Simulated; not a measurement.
# SnGe2O3: further runs on a relaxed guess

The task, for SnGe2O3: see whether it has a gap, which orbitals make up the states near it and how charge is shared, tighten the relaxation and compute its phonons.

Program: an electronic-structure code. Level of theory: DFT PBE, scalar-relativistic, plane waves, PAW. These are calculated values, not measurements.

1 further run of the same task is left out (set aside as unsound or not needed).

## (1) The starting structure

Symmetry: P4/nmm, No. 129, tetragonal system. The conventional cell has a = 3.711 Å, b = 3.711 Å, c = 14.222 Å, α = 90.00°, β = 90.00°, γ = 90.00°. Sn (site symmetry 4mm) has 4 O at 2.22 Å as nearest neighbours. Around Ge (site symmetry 4mm) lie 4 O at 2.12 Å. Ge (site symmetry 4mm) is surrounded by 4 O at 2.11 Å. O (site symmetry 2mm) is surrounded by 2 Ge at 2.12 Å and 2 Sn at 2.22 Å. O (site symmetry -4m2) is surrounded by 4 Ge at 2.11 Å.

Structure file:

```
CELL_PARAMETERS angstrom
3.71112 0.00000 0.00000
0.00000 3.71112 0.00000
0.00000 0.00000 14.22249
ATOMIC_POSITIONS crystal
Sn 0.50000 0.00000 0.24753
Sn 0.00000 0.50000 0.75247
Ge 0.50000 0.00000 0.90947
Ge 0.50000 0.00000 0.57042
Ge 0.00000 0.50000 0.09053
Ge 0.00000 0.50000 0.42958
O 0.00000 0.00000 0.83795
O 0.00000 0.00000 0.16205
O 0.00000 0.00000 0.50000
O 0.50000 0.50000 0.83795
O 0.50000 0.50000 0.16205
O 0.50000 0.50000 0.50000
```

It is the end of an earlier relaxation with the same method, from a generated guess; it is a trial structure. At a tolerance of 0.02 Å it has space group P4/nmm (No. 129); it has 16.32 Å³/atom, an uncorrected energy of -1.11 eV/atom over the elements.

## (2) Static run: bands, density of states and charges

File input.yaml:

```yaml
crystal:
  lattice:
    - [3.711124021, 0.0, 0.0]
    - [0.0, 3.711124021, 0.0]
    - [0.0, 0.0, 14.2224904216]
  atoms:
    - { symbol: Sn, position: [0.5, 0.0, 0.2475341545] }
    - { symbol: Sn, position: [0.0, 0.5, 0.7524658455] }
    - { symbol: Ge, position: [0.5, 0.0, 0.9094687624] }
    - { symbol: Ge, position: [0.5, 0.0, 0.5704200155] }
    - { symbol: Ge, position: [0.0, 0.5, 0.0905312376] }
    - { symbol: Ge, position: [0.0, 0.5, 0.4295799845] }
    - { symbol: O, position: [0.0, 0.0, 0.8379465969] }
    - { symbol: O, position: [0.0, 0.0, 0.1620534031] }
    - { symbol: O, position: [0.0, 0.0, 0.5] }
    - { symbol: O, position: [0.5, 0.5, 0.8379465969] }
    - { symbol: O, position: [0.5, 0.5, 0.1620534031] }
    - { symbol: O, position: [0.5, 0.5, 0.5] }
basis:
  ecutwfc: 420
kpoints:
  mp_grid: { grid: [8, 8, 2] }
  band_path:
    path:
      - [[0.0, 0.0, 0.0], [0.0, 0.5, 0.0], [0.5, 0.5, 0.0], [0.0, 0.0, 0.0], [0.0, 0.0, 0.5], [0.0, 0.5, 0.5], [0.5, 0.5, 0.5], [0.0, 0.0, 0.5]]
      - [[0.0, 0.5, 0.0], [0.0, 0.5, 0.5]]
      - [[0.5, 0.5, 0.0], [0.5, 0.5, 0.5]]
    npoints: 10
hamiltonian:
  xc: pbe
scf:
  occupations: { method: gaussian, width: 0.02 }
  n_extra_bands: 30
output:
  forces: true
  stress: true
  eigenvalues: true
  populations: true
  dos: { projected: true, de: 0.02, nscf_kmesh: { grid: [12, 12, 3] } }
  bader: false
  write_density: true
  write_potential: true
  elf: true
  volumetric_format: npy
```

The run is started by

```console
dft run input.yaml --threads 1 --pin off --max-ram 2560MiB --backend cpu --events-out ev --progress --plain --runs-dir out
```

What it wrote:

```text
Warning: RAYON_NUM_THREADS=1 ignored (pool sized by the plan → 1); use --threads N
scf.n_extra_bands = 30 over 60 filled bands (N_el = 120.0): the run solves 90 bands
Engine: dft, x86_64-unknown-linux-gnu
Pseudopotentials: kind: paw
Pseudopotential: Sn, paw, valence charge 14, recommended cutoff 420 eV (normal), Sn.paw
Pseudopotential: Ge, paw, valence charge 14, recommended cutoff 420 eV (normal), Ge.paw
Pseudopotential: O, paw, valence charge 6, recommended cutoff 420 eV (normal), O.paw
Functional definition: PBE
  parameter kappa = 0.804
  parameter beta = 0.06672455060314922
  exchange = pbe_x(kappa = kappa, mu = beta*pi^2/3)
  correlation = pbe_c(beta = beta)
Crystal: 12 atoms, lattice volume = 195.878 Å³
Basis set: ecut = 420 eV, 3855 PW (Γ), exchange–correlation on 50×50×192 points (8 copies of the dense FFT grid, shifted against one another)
Bands: 90, of which v1, the nominal top of the filled ones, is band 60 counted from 1 (59 counted from 0)
Symmetry: 16 space group operations
Space group: P4/nmm (ITA 129), of the structure as read, at distance tolerance 5.8e-5 Å
k-points: 30 of 128
Non-local potential: Sn, projectors of the file, l = 0: 2, l = 1: 2, l = 2: 2, l = 3: 2
Non-local potential: Ge, projectors of the file, l = 0: 2, l = 1: 2, l = 2: 3, l = 3: 1
Non-local potential: O, projectors of the file, l = 0: 2, l = 1: 2, l = 2: 1
PAW form: soft (Blöchl's): semilocal exchange-correlation on the pseudo side does not see the compensation charge
PAW one-centre angular grid: Sn, 590 points (default); XC on 64 Gauss nodes
PAW one-centre angular grid: Ge, 590 points (default); XC on 64 Gauss nodes
PAW one-centre angular grid: O, 110 points (default); XC on 64 Gauss nodes
Initial density: superposition of atomic densities (neutral atoms: chi_scale 0, normalization atom), corrected by the library's trained network
Initial wavefunctions: pseudopotential atomic-orbital guess
Functional: x = pbe(κ = 0.804, μ = 0.2195149727645171), c = pbe(β = 0.06672455060314922)
SCF iter   1: F=—  HF=-32631.457329 eV  |F-HF|=—  |Δ(HF+E_count)|=         —  Δρ=2.61e-3  dr2=5.28e-2  ethr=1.77e-3  ⟨swp⟩=6.0  Hψ=11136  notcnv=0  defer=154
preconditioner: auto → Resta (q_TF=auto, 2.514 Å⁻¹)  ε∞=2.6  [insulator: Δε(μ)=1.118 eV  Ē_g=22.826 eV  σ=0.020 eV  W_gap=1.00  n_scr=58 (ndim 8)  ℏωp=29.1 eV  f_vac=0.036  D(μ)=0.00/eV (n_scr^D=0)  ε∞_Penn≈2.6]
SCF iter   2: F=—  HF=-32631.446664 eV  |F-HF|=—  |Δ(HF+E_count)|=   1.07e-2  Δρ=1.66e-3  dr2=5.26e-3  ethr=4.40e-5  ⟨swp⟩=3.0  Hψ=4751  notcnv=0  defer=716
SCF iter   3: F=—  HF=-32631.446833 eV  |F-HF|=—  |Δ(HF+E_count)|=   1.69e-4  Δρ=9.27e-4  dr2=1.35e-3  ethr=4.38e-6  ⟨swp⟩=2.1  Hψ=3101  notcnv=0  defer=716
SCF iter   4: F=—  HF=-32631.447150 eV  |F-HF|=—  |Δ(HF+E_count)|=   3.17e-4  Δρ=4.58e-4  dr2=3.52e-4  ethr=1.12e-6  ⟨swp⟩=2.0  Hψ=2910  notcnv=0  defer=716
SCF iter   5: F=—  HF=-32631.447214 eV  |F-HF|=—  |Δ(HF+E_count)|=   6.36e-5  Δρ=1.12e-4  dr2=2.67e-5  ethr=2.93e-7  ⟨swp⟩=2.0  Hψ=2854  notcnv=0  defer=716
SCF iter   6: F=—  HF=-32631.447232 eV  |F-HF|=—  |Δ(HF+E_count)|=   1.76e-5  Δρ=4.96e-5  dr2=4.47e-6  ethr=2.22e-8  ⟨swp⟩=2.0  Hψ=2753  notcnv=0  defer=716
SCF iter   7: F=—  HF=-32631.447234 eV  |F-HF|=—  |Δ(HF+E_count)|=   2.06e-6  Δρ=2.32e-5  dr2=6.89e-7  ethr=3.73e-9  ⟨swp⟩=2.0  Hψ=2714  notcnv=0  defer=716
SCF iter   8: F=-32631.447235 eV  HF=-32631.447235 eV  |F-HF|=3.82e-8  |Δ(HF+E_count)|=   8.85e-7  Δρ=6.21e-6  dr2=7.79e-8  ethr=8.33e-11  ⟨swp⟩=14.6  Hψ=20642  notcnv=0
SCF 1 converged in 8 iterations: F = -32631.447235 eV  dr2 = 7.79e-8
NSCF: frozen V_eff on 93 k-points
NSCF: frozen V_eff on 56 k-points
SCF converged after 8 iterations
Free energy (F): -32631.447235 eV
Harris-Foulkes:  -32631.447235 eV  (|F-HF|=3.82e-8)
Internal energy: -32631.447235 eV  (E = F + TS)
E sigma→0 (E₀):  -32631.447235 eV
Fermi energy:    8.603014 eV
--- Per-component energies (eV) ---
  E_band       = -862.994117
  E_kinetic    = 1860.517955
  E_local      = -14265.168935  (includes V_loc(G=0)·N_el)
  E_nonlocal   = 1885.338955
  E_hartree    = 6407.376882
  E_xc         = -1507.209667
  E_vxc        = -1010.840694  (∫ρ·V_xc dr)
  E_paw        = -17285.398090  (= ΣΔE_a)
  E_vpaw       = -2147.621881  (= ΣTr[D̂ρ^β])
  E_aug_tail   = 0.015357  (compensation charges beyond the density's cutoff)
  E_ewald      = -9726.919692
  E_smearing   = -0.000000  (= −TS)
  E_closure    = 0.000000  (closes the sum)
  Σ components = -32631.447235   (vs F -32631.447235, Δ=0.00e0)
--- Forces (eV/Å), atoms counted from 1 ---
  atom   1  Sn     0.00000000     0.00000000    -0.00709183
  atom   2  Sn     0.00000000     0.00000000     0.00709183
  atom   3  Ge     0.00000000     0.00000000     0.00239670
  atom   4  Ge     0.00000000     0.00000000     0.00176023
  atom   5  Ge     0.00000000     0.00000000    -0.00239670
  atom   6  Ge     0.00000000     0.00000000    -0.00176023
  atom   7  O     -0.00000000     0.00000000    -0.00310109
  atom   8  O      0.00000000     0.00000000     0.00310109
  atom   9  O      0.00000000     0.00000000     0.00000000
  atom  10  O      0.00000000     0.00000000    -0.00310109
  atom  11  O     -0.00000000     0.00000000     0.00310109
  atom  12  O      0.00000000     0.00000000     0.00000000
  max |Σ_I F_I| component: 2.78e-16 eV/Å
--- Stress (GPa, compression-positive) ---
        0.025209       0.000000       0.000000
        0.000000       0.025209       0.000000
        0.000000       0.000000       0.032010
  P = ⅓ Tr σ = 0.0275 GPa (0.275 kbar)
--- Band table (eV; the first three rows and the last of 30) ---
  k-point 0: bands = ["-16.5297", "-16.4244", "-16.4137", "-16.4002", "-16.4002", "-16.3942", "-16.3713", "-16.3671", "-16.3671", "-16.3599", "-16.3585", "-16.3568", "-16.2894", "-16.2864", "-16.2756", "-16.2756", "-16.2691", "-16.2691", "-16.2574", "-16.2537", "-13.1510", "-13.1509", "-12.8525", "-12.8525", "-12.8329", "-12.8329", "-12.8329", "-12.8329", "-12.8047", "-12.8044", "-12.0535", "-11.7587", "-11.7424", "-9.4285", "-9.0129", "-9.0116", "-0.7791", "-0.5568", "0.4062", "1.6603", "1.6603", "1.9629", "2.1843", "2.1843", "2.2261", "2.2261", "3.9288", "4.0589", "4.9879", "5.1430", "5.1470", "5.1470", "5.1975", "5.6142", "5.6142", "5.6161", "5.6161", "7.1385", "7.4179", "7.7960", "9.3755", "9.8698", "10.7071", "11.9431", "11.9431", "12.0255", "12.1635", "12.1635", "12.6727", "12.8357", "13.6970", "13.6970", "14.0263", "14.0263", "16.0117", "16.0635", "16.0635", "16.0863", "16.1397", "16.1397", "16.7240", "17.1741", "17.3129", "18.3279", "19.1576", "20.8992", "21.4250", "21.5442", "21.7510", "22.0230"]
  k-point 1: bands = ["-16.5297", "-16.4244", "-16.4137", "-16.4002", "-16.4002", "-16.3942", "-16.3713", "-16.3671", "-16.3671", "-16.3599", "-16.3585", "-16.3568", "-16.2894", "-16.2864", "-16.2756", "-16.2756", "-16.2691", "-16.2691", "-16.2574", "-16.2537", "-13.1510", "-13.1509", "-12.8525", "-12.8525", "-12.8329", "-12.8329", "-12.8329", "-12.8329", "-12.8047", "-12.8044", "-12.0535", "-11.7592", "-11.7419", "-9.4285", "-9.0129", "-9.0116", "-0.8973", "-0.1727", "0.0147", "1.6603", "1.6603", "2.1825", "2.1825", "2.2277", "2.2277", "2.4999", "2.9479", "4.7804", "4.9874", "5.1471", "5.1472", "5.1472", "5.1942", "5.6141", "5.6141", "5.6166", "5.6166", "6.7005", "7.7238", "7.7671", "9.3802", "10.0385", "10.5037", "11.7810", "11.7810", "12.0512", "12.5408", "12.7622", "12.7622", "12.8108", "12.8108", "13.0264", "14.9653", "14.9653", "15.2046", "15.2046", "15.8680", "16.0394", "16.5101", "16.5101", "16.8099", "17.1492", "17.2995", "18.4400", "19.9464", "20.2776", "20.9026", "21.2026", "21.4047", "21.7740"]
  k-point 2: bands = ["-16.5251", "-16.4240", "-16.4145", "-16.4044", "-16.3996", "-16.3900", "-16.3759", "-16.3699", "-16.3673", "-16.3564", "-16.3553", "-16.3537", "-16.2900", "-16.2872", "-16.2793", "-16.2752", "-16.2734", "-16.2691", "-16.2560", "-16.2523", "-13.1414", "-13.1414", "-12.8791", "-12.8787", "-12.8555", "-12.8555", "-12.8323", "-12.8323", "-12.7961", "-12.7959", "-11.9583", "-11.6298", "-11.6140", "-9.5258", "-9.1004", "-9.0984", "-0.7335", "-0.4960", "0.3275", "1.7081", "1.7677", "1.8598", "2.2042", "2.2735", "2.2884", "2.3291", "3.4683", "3.6521", "4.8037", "4.9578", "4.9666", "4.9774", "5.2797", "5.4576", "5.4577", "5.6912", "5.7215", "7.2883", "7.5431", "7.9565", "9.8352", "10.1542", "10.8134", "11.1887", "11.4689", "12.0925", "12.1504", "12.3132", "13.3285", "13.4201", "13.5159", "13.7283", "13.7792", "14.1134", "15.3734", "15.5140", "15.9868", "16.0582", "16.3099", "16.4799", "17.4736", "17.7174", "18.0377", "18.7695", "19.7495", "20.7606", "21.3444", "21.4514", "21.6265", "22.0196"]
  k-point 29: bands = ["-16.4639", "-16.4639", "-16.4140", "-16.4140", "-16.4118", "-16.4118", "-16.3613", "-16.3613", "-16.3514", "-16.3514", "-16.3058", "-16.3058", "-16.2975", "-16.2975", "-16.2969", "-16.2969", "-16.2953", "-16.2953", "-16.2438", "-16.2438", "-13.0611", "-13.0611", "-13.0606", "-13.0606", "-12.8982", "-12.8982", "-12.8490", "-12.8490", "-12.7582", "-12.7582", "-10.5054", "-10.5054", "-9.9991", "-9.9991", "-9.9910", "-9.9910", "-1.5909", "-1.5909", "-1.3776", "-1.3776", "-0.2893", "-0.2893", "3.0431", "3.0431", "3.3319", "3.3319", "3.3787", "3.3787", "5.6711", "5.6711", "6.0482", "6.0482", "6.1383", "6.1383", "6.2518", "6.2518", "6.4653", "6.4653", "6.5631", "6.5631", "9.4516", "9.4516", "9.6980", "9.6980", "11.6379", "11.6379", "12.6327", "12.6327", "13.3523", "13.3523", "13.7574", "13.7574", "14.5463", "14.5463", "14.9945", "14.9945", "15.1487", "15.1487", "16.4588", "16.4588", "17.5745", "17.5745", "18.7014", "18.7014", "19.7629", "19.7629", "20.0697", "20.0697", "22.1047", "22.1047"]
--- Löwdin populations: 12 sites ---
  site symbol       q [e]
     0     Sn     13.1497
     1     Sn     13.1497
     2     Ge     13.2965
     3     Ge     13.3250
     4     Ge     13.2965
     5     Ge     13.3250
     6      O      6.7006
     7      O      6.7006
     8      O      6.6458
     9      O      6.7006
    10      O      6.7006
    11      O      6.6458
  spilling = 0.003029 (of n_electrons = 120.000000)
```

Wall time 2 min (1 thread of Intel Xeon Platinum 8259CL at 2.50GHz (Skylake/Cascade Lake), shared host); peak memory 1.1 GiB.

By site:

| atom | Löwdin electrons |
| --- | --- |
| Sn1 | 13.15 |
| Sn2 | 13.15 |
| Ge3 | 13.30 |
| Ge4 | 13.32 |
| Ge5 | 13.30 |
| Ge6 | 13.32 |
| O7 | 6.70 |
| O8 | 6.70 |
| O9 | 6.65 |
| O10 | 6.70 |
| O11 | 6.70 |
| O12 | 6.65 |

The Löwdin counts miss 0.36 of the 120 electrons, which the atomic orbitals do not span, so they are no charges.

bands.tsv at the labelled points (eV, zero at the valence-band top; the bands nearest the gap):

```tsv
point	band 57	band 58	band 59	band 60	band 61	band 62	band 63	band 64
Γ	-2.44	-0.91	-0.63	-0.26	1.33	1.82	2.66	3.89
X	-1.32	-1.32	-1.26	-1.26	2.90	2.90	3.57	3.57
M	-1.59	-1.59	-1.42	-1.42	1.12	1.12	2.36	2.36
Γ	-2.44	-0.91	-0.63	-0.26	1.33	1.82	2.66	3.89
Z	-2.43	-1.35	-0.33	-0.28	1.33	1.99	2.45	3.73
R	-1.65	-1.65	-1.09	-1.09	2.90	2.90	3.57	3.57
A	-1.59	-1.59	-1.49	-1.49	1.40	1.40	1.65	1.65
Z	-2.43	-1.35	-0.33	-0.28	1.33	1.99	2.45	3.73
X	-1.32	-1.32	-1.26	-1.26	2.90	2.90	3.57	3.57
R	-1.65	-1.65	-1.09	-1.09	2.90	2.90	3.57	3.57
M	-1.59	-1.59	-1.42	-1.42	1.12	1.12	2.36	2.36
A	-1.59	-1.59	-1.49	-1.49	1.40	1.40	1.65	1.65
```

Highest filled and lowest empty level along the path:

```
distance (1/Å)  highest filled (eV)  lowest empty (eV)
          0.00                -0.26               1.33
          0.34                -0.04               2.35
          0.68                -0.92               2.71
          1.02                -1.30               2.86
          1.35                -1.54               2.11
          1.69                -1.42               1.12
          2.17                -0.64               2.40
          2.65                -0.06               1.89
          2.93                -0.26               1.33
          3.02                -0.26               1.33
          3.11                -0.28               1.33
          3.45                -0.13               2.30
          3.79                -1.02               2.64
          4.13                -1.17               2.86
          4.47                -1.53               2.15
          4.80                -1.49               1.40
          5.28                -0.79               2.55
          5.76                -0.15               1.89
          6.02                -1.24               2.90
          6.11                -1.14               2.90
          6.20                -1.10               2.90
          6.27                -1.42               1.13
          6.35                -1.46               1.25
          6.44                -1.49               1.40
```

Counts of states by energy window (eV from the valence-band top), total and by projection:

```csv
from,to,total,Sn 5s,Sn 5p,Ge 4s,Ge 4p,O 2p
-8,-7,2.88,0.60,0.04,0.74,0.05,1.29
-7,-6,3.44,0.53,0.14,0.38,0.45,1.74
-6,-5,6.84,0.24,0.45,0.34,1.08,4.54
-5,-4,6.30,0.11,0.34,0.16,0.85,4.67
-4,-3,5.97,0.03,0.34,0.08,0.54,4.82
-3,-2,7.34,0.18,0.39,0.44,0.82,5.38
-2,-1,6.63,0.61,0.59,1.04,1.16,3.14
-1,0,2.58,0.31,0.23,0.58,0.28,1.12
0,1,0.00,0.00,0.00,0.00,0.00,0.00
1,2,0.63,0.02,0.15,0.04,0.27,0.05
2,3,4.94,0.15,1.33,0.39,1.73,0.72
3,4,6.39,0.31,0.96,0.36,2.95,1.13
4,5,4.10,0.08,0.78,0.12,2.06,0.63
5,6,6.75,0.09,1.44,0.14,3.26,0.93
6,7,7.13,0.04,1.74,0.07,3.53,1.05
```

Below -8 eV lie 78 or so more states.

Density in a lattice plane of the grid's cell (edges 3.71 and 14.22 Å, at 0.000 of the third edge), which holds Sn and Ge and O.

Ten even steps from '0' (0.01 e/Å³) to '9' (40.31 e/Å³):
```
000000
000900
100000
000000
000000
000000
000000
000200
000500
100000
000000
000000
000000
000000
000300
000000
100000
000000
000000
000000
```
Columns run along the first of these edges and rows up along the second, over one cell in 6 and 20 even steps from the bottom left corner. Atoms in the plane (fractional): Sn at (0.50, 0.25), Ge at (0.50, 0.91), Ge at (0.50, 0.57), O at (0.00, 0.84), O at (0.00, 0.16), O at (0.00, 0.50).

ELF in the same plane.

Ten even steps from ' ' (0.00) to '@' (0.90):
```
  --**--**--
##==::  ::==
==%%::::::%%
%%##..  ..##
::..      ..
    ..--..  
  ::%%@@%%::
  ::++..++::
%%++::  ::++
::%%::::::%%
%%**      **
            
  ..##%%##..
  ====--====
::::..  ..::
%%##::::::##
==%%::  ::%%
##==      ==
      ..    
  ..%%@@%%..
```
Columns run along the first of these edges and rows up along the second, over one cell in 6 and 20 even steps from the bottom left corner. Atoms in the plane (fractional): Sn at (0.50, 0.25), Ge at (0.50, 0.91), Ge at (0.50, 0.57), O at (0.00, 0.84), O at (0.00, 0.16), O at (0.00, 0.50).

Both are smooth fields of the valence electrons: close to the nuclei they are not physical.

The highest ELF values outside the cores: 0.90 beside Ge, off the lines to its neighbours, 1.3 Å from Ge; 0.84 in the shell around O, 0.6 Å from O; 0.78 beside Sn, off the lines to its neighbours, 1.4 Å from Sn.

(Continued in part 2 of 3.)
